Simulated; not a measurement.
# BaSc3: one candidate structure, part 3 of 3

Where does BaSc3 go from the start given, Li3N type (P6/mmm, No. 191)?

DFT PBE, scalar-relativistic, plane waves, PAW. Earlier steps stand in the parts before.

**4. Relaxing cell and atoms (candidate A)**

The input, input.yaml:

```yaml
crystal:
  lattice:
    - [5.4575458491, 0.0, 0.0]
    - [-2.7287729246, 4.7263733476, 0.0]
    - [0.0, 0.0, 5.4617062686]
  atoms:
    - { symbol: Ba, position: [0.0, 0.0, 0.0] }
    - { symbol: Sc, position: [0.0, 0.0, 0.5] }
    - { symbol: Sc, position: [0.3333333333, 0.6666666667, 0.0] }
    - { symbol: Sc, position: [0.6666666667, 0.3333333333, 0.0] }
basis:
  ecutwfc: 420
kpoints:
  mp_grid: { grid: [12, 12, 8] }
hamiltonian:
  xc: pbe
scf:
  occupations: { method: gaussian, width: 0.1 }
output:
  forces: true
  stress: true
  eigenvalues: true
  write_density: true
  write_potential: true
  elf: true
  volumetric_format: npy
relax:
  adjacent_minimum: "off"
  f_tol: 0.01
  max_steps: 80
  cell: { stress_tol: 0.05 }
```

Run with:

```sh
> dft run input.yaml --threads 1 --pin off --max-ram 2560MiB --backend cpu --events-out ev --progress --plain --runs-dir out
```

The program printed:

```text
Warning: RAYON_NUM_THREADS=1 ignored (pool sized by the plan → 1); use --threads N
Engine: dft, x86_64-unknown-linux-gnu
Pseudopotentials: kind: paw
Pseudopotential: Ba, paw, valence charge 10, recommended cutoff 420 eV (normal), Ba.paw
Pseudopotential: Sc, paw, valence charge 11, recommended cutoff 420 eV (normal), Sc.paw
Functional definition: PBE
  parameter kappa = 0.804
  parameter beta = 0.06672455060314922
  exchange = pbe_x(kappa = kappa, mu = beta*pi^2/3)
  correlation = pbe_c(beta = beta)
Crystal: 4 atoms, lattice volume = 140.881 Å³
Basis set: ecut = 420 eV, 2737 PW (Γ), exchange–correlation on 80×80×80 points (8 copies of the dense FFT grid, shifted against one another)
Bands: 26, of which v1, the nominal top of the filled ones, is band 22 counted from 1 (21 counted from 0)
Symmetry: 24 space group operations
Space group: P6/mmm (ITA 191), of the structure as read, at distance tolerance 5.2e-5 Å
k-points: 95 of 1152
Non-local potential: Ba, projectors of the file, l = 0: 3, l = 1: 2, l = 2: 2, l = 3: 2
Non-local potential: Sc, projectors of the file, l = 0: 3, l = 1: 2, l = 2: 3, l = 3: 1
PAW form: soft (Blöchl's): semilocal exchange-correlation on the pseudo side does not see the compensation charge
PAW one-centre angular grid: Ba, 194 points (default); XC on 64 Gauss nodes
PAW one-centre angular grid: Sc, 590 points (default); XC on 64 Gauss nodes
Initial density: superposition of atomic densities (neutral atoms: chi_scale 0, normalization atom), corrected by the library's trained network
Initial wavefunctions: pseudopotential atomic-orbital guess
Functional: x = pbe(κ = 0.804, μ = 0.2195149727645171), c = pbe(β = 0.06672455060314922)
SCF iter   1: F=—  HF=-12351.777999 eV  |F-HF|=—  |Δ(HF+E_count)|=         —  Δρ=6.13e-3  dr2=1.25e-1  ethr=1.77e-3  ⟨swp⟩=7.1  Hψ=12525  notcnv=0
preconditioner: auto → Kerker (q_TF=auto, 2.239 Å⁻¹)  [metal: Δε(μ)=0.014 eV  Ē_g=1.613 eV  σ=0.100 eV  W_gap=0.08  n_scr=20 (ndim 8)  ℏωp=10.4 eV  f_vac=0.000  D(μ)=5.50/eV (n_scr^D=40)]
SCF iter   2: F=—  HF=-12351.756588 eV  |F-HF|=—  |Δ(HF+E_count)|=   2.14e-2  Δρ=3.27e-3  dr2=4.37e-2  ethr=2.91e-4  ⟨swp⟩=2.1  Hψ=3891  notcnv=0
SCF iter   3: F=—  HF=-12351.747719 eV  |F-HF|=—  |Δ(HF+E_count)|=   8.87e-3  Δρ=1.04e-3  dr2=4.43e-3  ethr=1.02e-4  ⟨swp⟩=2.0  Hψ=2973  notcnv=0
SCF iter   4: F=—  HF=-12351.747432 eV  |F-HF|=—  |Δ(HF+E_count)|=   2.87e-4  Δρ=4.39e-4  dr2=7.60e-4  ethr=1.03e-5  ⟨swp⟩=2.0  Hψ=3116  notcnv=0
SCF iter   5: F=—  HF=-12351.747434 eV  |F-HF|=—  |Δ(HF+E_count)|=   1.90e-6  Δρ=1.76e-4  dr2=1.17e-4  ethr=1.77e-6  ⟨swp⟩=2.0  Hψ=3801  notcnv=0
SCF iter   6: F=—  HF=-12351.747450 eV  |F-HF|=—  |Δ(HF+E_count)|=   1.58e-5  Δρ=5.63e-5  dr2=6.60e-6  ethr=2.72e-7  ⟨swp⟩=2.0  Hψ=3342  notcnv=0
SCF iter   7: F=—  HF=-12351.747441 eV  |F-HF|=—  |Δ(HF+E_count)|=   8.72e-6  Δρ=1.53e-5  dr2=6.05e-7  ethr=1.54e-8  ⟨swp⟩=2.2  Hψ=3500  notcnv=0
SCF iter   8: F=-12351.747441 eV  HF=-12351.747441 eV  |F-HF|=7.79e-9  |Δ(HF+E_count)|=   9.63e-8  Δρ=3.68e-6  dr2=2.68e-8  ethr=2.33e-10  ⟨swp⟩=12.7  Hψ=20453  notcnv=0
SCF 1 converged in 8 iterations: F = -12351.747441 eV  dr2 = 2.68e-8
relax step   1: F+E_penalty+E_count = -12351.74744091 eV  Δ(F+E_penalty+E_count) = +0.000e0 eV  max|allowed force component| = 7.401e-17 eV/Å  Δτ_max = 0.0000 Å  P = +0.424 GPa  Ω = 140.881 Å³  (8 SCF iters, dr2 threshold 1.00e-7 eV, accepted)
Crystal: 4 atoms, lattice volume = 142.834 Å³
Basis set: ecut = 420 eV, 2749 PW (Γ), exchange–correlation on 80×80×80 points (8 copies of the dense FFT grid, shifted against one another)
Initial density: handed on by an earlier stage of this run
Initial wavefunctions: those handed on with the density
iter 1 solved again at ethr=3.09e-5 eV; its pass at ethr=3.10e-3 eV (dr2=1.33e-2 eV) is discarded
SCF iter   1: F=—  HF=-12351.753793 eV  |F-HF|=—  |Δ(HF+E_count)|=         —  Δρ=1.84e-3  dr2=1.41e-2  ethr=3.09e-5  ⟨swp⟩=1.9  Hψ=13819  notcnv=0
preconditioner: auto → Kerker (q_TF=auto, 2.234 Å⁻¹)  [metal: Δε(μ)=0.009 eV  Ē_g=1.570 eV  σ=0.100 eV  W_gap=0.05  n_scr=20 (ndim 8)  ℏωp=10.3 eV  f_vac=0.000  D(μ)=5.77/eV (n_scr^D=58)]
SCF iter   2: F=—  HF=-12351.752602 eV  |F-HF|=—  |Δ(HF+E_count)|=   1.19e-3  Δρ=5.85e-4  dr2=1.48e-3  ethr=3.09e-5  ⟨swp⟩=1.7  Hψ=2606  notcnv=0
SCF iter   3: F=—  HF=-12351.752403 eV  |F-HF|=—  |Δ(HF+E_count)|=   1.99e-4  Δρ=2.14e-4  dr2=2.35e-4  ethr=3.44e-6  ⟨swp⟩=2.0  Hψ=2770  notcnv=0
SCF iter   4: F=—  HF=-12351.752329 eV  |F-HF|=—  |Δ(HF+E_count)|=   7.44e-5  Δρ=6.52e-5  dr2=1.78e-5  ethr=5.46e-7  ⟨swp⟩=2.1  Hψ=4177  notcnv=0
SCF iter   5: F=—  HF=-12351.752328 eV  |F-HF|=—  |Δ(HF+E_count)|=   9.45e-7  Δρ=3.22e-5  dr2=2.76e-6  ethr=4.13e-8  ⟨swp⟩=2.0  Hψ=3704  notcnv=0
SCF iter   6: F=-12351.752328 eV  HF=-12351.752328 eV  |F-HF|=1.18e-7  |Δ(HF+E_count)|=   3.66e-7  Δρ=1.14e-5  dr2=2.80e-7  ethr=9.30e-10  ⟨swp⟩=9.8  Hψ=21279  notcnv=0
SCF 2 converged in 6 iterations: F = -12351.752328 eV  dr2 = 2.80e-7
  Residual-converged pass: ⟨swp⟩=1.0  Hψ=2851  notcnv=0  max |occ|·‖R‖ = 7.1e-9 eV (tolerance 1.0e-8 eV)  dr2=2.80e-7  dr2_onsite=1.40e-8  max |Δocc| = 5.0e-11
relax step   2: F+E_penalty+E_count = -12351.75232825 eV  Δ(F+E_penalty+E_count) = -4.887e-3 eV  max|allowed force component| = 1.457e-16 eV/Å  Δτ_max = 0.0000 Å  P = +0.172 GPa  Ω = 142.834 Å³  energy of the carried Pulay correction = -1.832e-4 eV  (6 SCF iters, dr2 threshold 4.00e-7 eV, accepted)
Crystal: 4 atoms, lattice volume = 144.193 Å³
Basis set: ecut = 420 eV, 2761 PW (Γ), exchange–correlation on 80×80×80 points (8 copies of the dense FFT grid, shifted against one another)
iter 1 solved again at ethr=1.22e-5 eV; its pass at ethr=3.10e-3 eV (dr2=5.25e-3 eV) is discarded
SCF iter   1: F=—  HF=-12351.753925 eV  |F-HF|=—  |Δ(HF+E_count)|=         —  Δρ=1.17e-3  dr2=5.62e-3  ethr=1.22e-5  ⟨swp⟩=2.1  Hψ=14021  notcnv=0
preconditioner: auto → Kerker (q_TF=auto, 2.230 Å⁻¹)  [metal: Δε(μ)=0.015 eV  Ē_g=1.556 eV  σ=0.100 eV  W_gap=0.09  n_scr=20 (ndim 8)  ℏωp=10.3 eV  f_vac=0.000  D(μ)=5.80/eV (n_scr^D=58)]
SCF iter   2: F=—  HF=-12351.753435 eV  |F-HF|=—  |Δ(HF+E_count)|=   4.90e-4  Δρ=3.81e-4  dr2=6.28e-4  ethr=1.22e-5  ⟨swp⟩=1.7  Hψ=2614  notcnv=0
SCF iter   3: F=—  HF=-12351.753344 eV  |F-HF|=—  |Δ(HF+E_count)|=   9.13e-5  Δρ=1.43e-4  dr2=1.11e-4  ethr=1.46e-6  ⟨swp⟩=1.9  Hψ=3410  notcnv=0
SCF iter   4: F=—  HF=-12351.753285 eV  |F-HF|=—  |Δ(HF+E_count)|=   5.92e-5  Δρ=4.49e-5  dr2=8.36e-6  ethr=2.58e-7  ⟨swp⟩=2.0  Hψ=3911  notcnv=0
SCF iter   5: F=—  HF=-12351.753285 eV  |F-HF|=—  |Δ(HF+E_count)|=   2.90e-7  Δρ=2.27e-5  dr2=1.32e-6  ethr=1.94e-8  ⟨swp⟩=2.0  Hψ=3545  notcnv=0
SCF iter   6: F=-12351.753285 eV  HF=-12351.753285 eV  |F-HF|=6.45e-8  |Δ(HF+E_count)|=   1.83e-7  Δρ=7.54e-6  dr2=1.24e-7  ethr=6.12e-10  ⟨swp⟩=12.0  Hψ=21878  notcnv=0
SCF 3 converged in 6 iterations: F = -12351.753285 eV  dr2 = 1.24e-7
relax step   3: F+E_penalty+E_count = -12351.75328476 eV  Δ(F+E_penalty+E_count) = -9.565e-4 eV  max|allowed force component| = 1.850e-17 eV/Å  Δτ_max = 0.0000 Å  P = +0.011 GPa  Ω = 144.193 Å³  energy of the carried Pulay correction = -3.082e-4 eV  (6 SCF iters, dr2 threshold 2.63e-7 eV, accepted)
Initial wavefunctions: pseudopotential atomic-orbital guess (no wavefunctions were taken with the density)
iter 1 solved again at ethr=1.11e-6 eV; its pass at ethr=3.10e-3 eV (dr2=4.77e-4 eV) is discarded
SCF iter   1: F=—  HF=-12351.753620 eV  |F-HF|=—  |Δ(HF+E_count)|=         —  Δρ=2.80e-5  dr2=2.73e-7  ethr=1.11e-6  ⟨swp⟩=3.6  Hψ=18931  notcnv=0
eigensolver tolerance schedule: the retry pair's looser diagonalisation over-reported the residual by 1742.97 of it (diagonalisation noise at 1.66 of the residual, at the tolerance the schedule requests for it); recorded, not acted on — ethr = c·dr2/N_el stays at c = 1.0e-1
preconditioner: auto → Kerker (q_TF=auto, 2.230 Å⁻¹)  [metal: Δε(μ)=0.015 eV  Ē_g=1.554 eV  σ=0.100 eV  W_gap=0.09  n_scr=20 (ndim 8)  ℏωp=10.3 eV  f_vac=0.000  D(μ)=5.74/eV (n_scr^D=58)]
SCF iter   2: F=—  HF=-12351.753587 eV  |F-HF|=—  |Δ(HF+E_count)|=   3.32e-5  Δρ=1.60e-5  dr2=1.05e-7  ethr=6.36e-10  ⟨swp⟩=3.1  Hψ=6384  notcnv=0
SCF iter   3: F=—  HF=-12351.753587 eV  |F-HF|=—  |Δ(HF+E_count)|=   3.89e-7  Δρ=3.11e-6  dr2=2.49e-8  ethr=2.45e-10  ⟨swp⟩=2.1  Hψ=2980  notcnv=0
SCF iter   4: F=—  HF=-12351.753587 eV  |F-HF|=—  |Δ(HF+E_count)|=   1.14e-8  Δρ=1.44e-6  dr2=5.44e-9  ethr=5.79e-11  ⟨swp⟩=2.0  Hψ=2885  notcnv=0
SCF iter   5: F=—  HF=-12351.753587 eV  |F-HF|=—  |Δ(HF+E_count)|=   2.37e-9  Δρ=5.42e-7  dr2=1.03e-9  ethr=1.27e-11  ⟨swp⟩=2.0  Hψ=3027  notcnv=0
SCF iter   6: F=—  HF=-12351.753587 eV  |F-HF|=—  |Δ(HF+E_count)|=  9.28e-11  Δρ=1.78e-7  dr2=1.27e-10  ethr=2.40e-12  ⟨swp⟩=2.1  Hψ=3339  notcnv=0
SCF iter   7: F=-12351.753587 eV  HF=-12351.753587 eV  |F-HF|=1.09e-11  |Δ(HF+E_count)|=  2.73e-11  Δρ=5.09e-8  dr2=1.13e-11  ethr=1.00e-12  ⟨swp⟩=6.6  Hψ=12875  notcnv=0
SCF 4 converged in 7 iterations: F = -12351.753587 eV  dr2 = 1.13e-11
relax step   4: F+E_penalty+E_count = -12351.75358716 eV  Δ(F+E_penalty+E_count) = -3.024e-4 eV  max|allowed force component| = 3.238e-17 eV/Å  Δτ_max = 0.0000 Å  P = +0.010 GPa  Ω = 144.193 Å³  stress off target by 2.74e-2 GPa  SCF on the basis re-selected at this cell (its energy is not comparable with the rows above)  (7 SCF iters)
basis re-selected at this cell: Δ(F+E_penalty+E_count) = -3.024e-4 eV, ΔP = -0.001 GPa vs the last step (what re-selecting the basis moved, of the pressure what is left beyond the Pulay correction that the steps carried, after the strain that the cell walked since its last selection, with what the two solves' SCF thresholds leave and, on support functions, any second-order correction that the steps lacked; it is no measure of the basis error at this ecutwfc). This SCF's stress stands 2.74e-2 GPa from its target on what of the cell is left free (relax.cell.stress_tol is 5.00e-2 GPa) and its largest allowed force component is 3.24e-17 eV/Å (relax.f_tol is 1.00e-2 eV/Å): within both
SCF converged after 7 iterations
Free energy (F): -12351.753587 eV
Harris-Foulkes:  -12351.753587 eV  (|F-HF|=1.09e-11)
Internal energy: -12351.724865 eV  (E = F + TS)
E sigma→0 (E₀):  -12351.739226 eV
Entropy (-TS):   -0.028722 eV (-7.181 meV/atom)
Fermi energy:    6.639336 eV
--- Per-component energies (eV) ---
  E_band       = -670.736240
  E_kinetic    = 952.546506
  E_local      = -3726.351173  (includes V_loc(G=0)·N_el)
  E_nonlocal   = 314.223686
  E_hartree    = 1348.380906
  E_xc         = -478.686110
  E_vxc        = -520.495436  (∫ρ·V_xc dr)
  E_paw        = -8094.867565  (= ΣΔE_a)
  E_vpaw       = -387.421751  (= ΣTr[D̂ρ^β])
  E_aug_tail   = 0.000030  (compensation charges beyond the density's cutoff)
  E_ewald      = -2666.971145
  E_smearing   = -0.028722  (= −TS)
  E_closure    = 0.000000  (closes the sum)
  Σ components = -12351.753587   (vs F -12351.753587, Δ=0.00e0)
--- Forces (eV/Å), atoms counted from 1 ---
  atom   1  Ba     0.00000000    -0.00000000     0.00000000
  atom   2  Sc    -0.00000000    -0.00000000     0.00000000
  atom   3  Sc     0.00000000    -0.00000000    -0.00000000
  atom   4  Sc    -0.00000000     0.00000000     0.00000000
  max |Σ_I F_I| component: 1.85e-17 eV/Å
--- Stress (GPa, compression-positive) ---
        0.001630      -0.000000       0.000000
       -0.000000       0.001630       0.000000
        0.000000       0.000000       0.027431
  P = ⅓ Tr σ = 0.0102 GPa (0.102 kbar)
--- Band table (eV; the first three rows and the last of 95) ---
  k-point 0: bands = ["-43.5842", "-43.1683", "-43.1245", "-22.2579", "-22.2452", "-22.2452", "-21.8637", "-21.8637", "-21.8564", "-21.8125", "-21.6800", "-21.6800", "-20.7568", "-6.2493", "-6.2493", "-6.2285", "3.2733", "5.6644", "6.2348", "6.2348", "6.5719", "6.5719", "7.0440", "7.4319", "7.4319", "7.9871"]
  k-point 1: bands = ["-43.5842", "-43.1683", "-43.1245", "-22.2832", "-22.2451", "-22.2451", "-21.8637", "-21.8637", "-21.8566", "-21.8126", "-21.6801", "-21.6801", "-20.7212", "-6.2875", "-6.2519", "-6.2519", "3.3510", "5.7534", "6.3228", "6.3228", "6.5922", "6.5922", "6.9856", "7.3670", "7.3670", "8.0541"]
  k-point 2: bands = ["-43.5841", "-43.1683", "-43.1245", "-22.3401", "-22.2449", "-22.2449", "-21.8637", "-21.8637", "-21.8569", "-21.8126", "-21.6801", "-21.6801", "-20.6392", "-6.4266", "-6.2580", "-6.2580", "3.5633", "5.7322", "6.5774", "6.5774", "6.6511", "6.6511", "7.0829", "7.2275", "7.2275", "8.2024"]
  k-point 94: bands = ["-43.5841", "-43.1464", "-43.1464", "-22.4301", "-22.2451", "-22.2451", "-21.9187", "-21.8347", "-21.8347", "-21.7733", "-21.7733", "-21.6511", "-20.4707", "-6.6146", "-6.2943", "-6.2943", "5.5145", "5.5145", "5.7993", "5.7993", "6.3435", "6.4564", "7.3197", "7.3197", "7.7181", "7.7953"]
--- Relaxed structure (3 steps of the walk, 3 accepted, 1 SCFs on fresh bases) ---
  F+E_penalty+E_count = -12351.75358716 eV   max|allowed force component| = 3.238e-17 eV/Å   (the final SCF, on the basis selected at the relaxed cell)
  cell:  # Å, volume = 144.1930 Å³
    - [5.48088210594575, 2.899090034019386e-11, -1.0191734892470936e-29]
    - [-2.740441052997982, 4.746583138882078, -1.66905550310534e-18]
    - [2.425858616792579e-33, -1.9287284845093787e-18, 5.542586872546992]
  atoms:
    - { symbol: Ba, position: [4.7140441488445496e-35, 1.0420599971958154e-34, 0.0] }
    - { symbol: Sc, position: [3.611118645726067e-35, 7.222237291452134e-35, 0.5000000000000001] }
    - { symbol: Sc, position: [0.3333333333333335, 0.666666666666667, -1.6851887013388314e-34] }
    - { symbol: Sc, position: [0.6666666666666669, 0.3333333333333334, 2.1666711874356403e-34] }
```

Run time: 78 s. Hardware: 1 thread of Intel Xeon 6975P-C (Granite Rapids), shared host; peak memory 0.64 GiB.

The steps of the relaxation:

| step | energy from step 1 (eV/cell) | largest force component (eV/Å) | pressure (GPa) | volume (Å³) |
| --- | --- | --- | --- | --- |
| 1 | 0.0000 | 0.0000 | 0.42 | 140.88 |
| 2 | -0.0049 | 0.0000 | 0.17 | 142.83 |
| 3 | -0.0058 | 0.0000 | 0.01 | 144.19 |
| 4 | -0.0061 | 0.0000 | 0.01 | 144.19 |

Step 1 is the start. Step 4 repeats the geometry before it on a plane-wave basis chosen anew for that cell, so its energy need not be comparable with the rows above.

|  | before | after | change |
| --- | --- | --- | --- |
| a (Å) | 5.458 | 5.481 | +0.4 % |
| b (Å) | 5.458 | 5.481 | +0.4 % |
| c (Å) | 5.462 | 5.543 | +1.5 % |
| volume (Å³/atom) | 35.22 | 36.05 | +2.4 % |
| shortest distance (Å) | 2.731 | 2.771 | +1.5 % |
| space group (0.01 Å) | P6/mmm | P6/mmm | same |

Forces and stress were held to the start's 24 operations: a distortion of lower symmetry was not tested.

Density in a lattice plane of the grid's cell (edges 5.48 and 5.48 Å, at 0.000 of the third edge), which holds Ba and Sc.

Ten even steps from ' ' (0.13 e/Å³) to '@' (7.38 e/Å³):
```
  ......                                ......  
......                                  ........
....                                    ........
              ..::----::..                ....  
            ..==**##**==..                      
          ..==%%@@@@##--..                      
          --##@@@@%%++::                        
        ..==##%%%%++::                          
        ..--====--..                            
          ......                  ......        
                              ..--====--..      
                            ::++%%%%##==..      
                          ::++%%@@@@##--        
                        ..--##@@@@%%==..        
                        ..==**##**==..          
    ....                ..::----::..            
..........                                    ..
..........                                  ....
    ......                                ......
    ......                              ......  
```
Columns run along the first of these edges and rows up along the second, over one cell in 24 and 20 even steps from the bottom left corner. Atoms in the plane (fractional): Ba at (0.00, 0.00), Sc at (0.33, 0.67), Sc at (0.67, 0.33).

ELF in the same plane.

Ten even steps from '0' (0.03) to '9' (0.83):
```
038984223333333322589720
699852111111111113699864
997421012344210013699999
863100157887520013579999
321102787678720112356665
222126852268511222222222
432148720477212332111112
542268755773134421000123
531258888632344211111123
531136764113531146763113
532111111244323688885213
532100012443137755786224
421111123321277402784123
222222222211586225862122
356665321102787678720112
899997531002578875100136
999999631001244321012479
646899631111111111125899
002798522333333332248983
003997323455555432379930
```
Columns run along the first of these edges and rows up along the second, over one cell in 24 and 20 even steps from the bottom left corner. Atoms in the plane (fractional): Ba at (0.00, 0.00), Sc at (0.33, 0.67), Sc at (0.67, 0.33).

Both are smooth fields of the valence electrons: close to the nuclei they are not physical.

The highest ELF values outside the cores: 0.63 between the atoms, 2.0 Å from Sc.

**5. Results**

What follows sums up all 3 parts.

Formation energies count from the elements, computed with the same settings in runs not shown here.

Rows marked E are candidates relaxed earlier by the same steps.

| candidate | start | space group at the end | atoms | volume (Å³/atom) | energy above the lowest (meV/atom) | gap on the mesh (eV) | formation energy (eV/atom) |
| --- | --- | --- | --- | --- | --- | --- | --- |
| E2 | Cu3Au (L1_2) type (Pm-3m, No. 221) | Pm-3m | 4 | 30.28 | 0.0 | 0.00 | +0.408 |
| E1 | A15 type (Pm-3n, No. 223) | Pm-3n | 8 | 29.81 | 65.8 | 0.00 | +0.474 |
| A | Li3N type (P6/mmm, No. 191) | P6/mmm | 4 | 36.05 | 899.9 | 0.00 | +1.308 |

In words: The lowest is E2, in Pm-3m; E1 follows 66 meV/atom higher. The ranking holds among these candidates alone. The lowest formation energy here, +0.41 eV/atom, is positive, so the elements lie lower than the structures tried; another structure of the compound can lie lower.
